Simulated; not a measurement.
# HfPt: the cost of one run

Computed with an electronic-structure code (DFT PBEsol, scalar-relativistic, plane waves, PAW, unless a step's input says otherwise).

1 further run of the same task is left out (set aside as unsound or not needed). Runs told in other sessions of the task aren't counted.

## (1) The structure to begin with

It takes space group Cmcm (No. 63, orthorhombic). The conventional cell has a = 3.254 Å, b = 9.877 Å, c = 4.021 Å, α = 90.00°, β = 90.00°, γ = 90.00°. Around Zr (site symmetry m2m) lie 7 Ni at 2.64 to 2.75 Å. Around Ni (site symmetry m2m) lie 2 Ni at 2.59 Å and 7 Zr at 2.64 to 2.75 Å.

Structure file:

```
CELL_PARAMETERS angstrom
1.62692 -4.93852 0.00000
1.62692 4.93852 0.00000
0.00000 0.00000 4.02134
ATOMIC_POSITIONS crystal
Zr 0.63886 0.36114 0.25000
Zr 0.36114 0.63886 0.75000
Ni 0.91718 0.08282 0.25000
Ni 0.08282 0.91718 0.75000
```

This cell was relaxed beforehand with the same method: volume 16.15 Å³/atom, gap on the mesh none (metal).

## (2) Ni → Pt, Zr → Hf: the starting cell

HfPt starts from the relaxed positions of ZrNi, with all lengths scaled by 1.027, a guess from tabulated radii.

## (3) Probe: one point at the start (HfPt)

input.yaml reads:

```yaml
crystal:
  lattice:
    - [1.6715235423, -5.0739078265, 0.0]
    - [1.6715235423, 5.0739078265, 0.0]
    - [0.0, 0.0, 4.1315835434]
  atoms:
    - { symbol: Hf, position: [0.638857114, 0.361142886, 0.25] }
    - { symbol: Hf, position: [0.361142886, 0.638857114, 0.75] }
    - { symbol: Pt, position: [0.9171768121, 0.0828231879, 0.25] }
    - { symbol: Pt, position: [0.0828231879, 0.9171768121, 0.75] }
basis:
  ecutwfc: 420
kpoints:
  mp_grid: { grid: [6, 6, 4] }
hamiltonian:
  xc: pbesol
scf:
  occupations: { method: gaussian, width: 0.1 }
output:
  forces: true
  stress: true
  eigenvalues: true
```

Launch:

```
$ dft run input.yaml --threads 1 --pin off --max-ram 2560MiB --backend cpu --events-out ev --progress --plain --runs-dir out
```

**Question.** How long does this run take on 1 thread of Arm Neoverse V1, shared host, and how much memory does it need?

About 8.7 s, with a peak of 0.4 GiB.
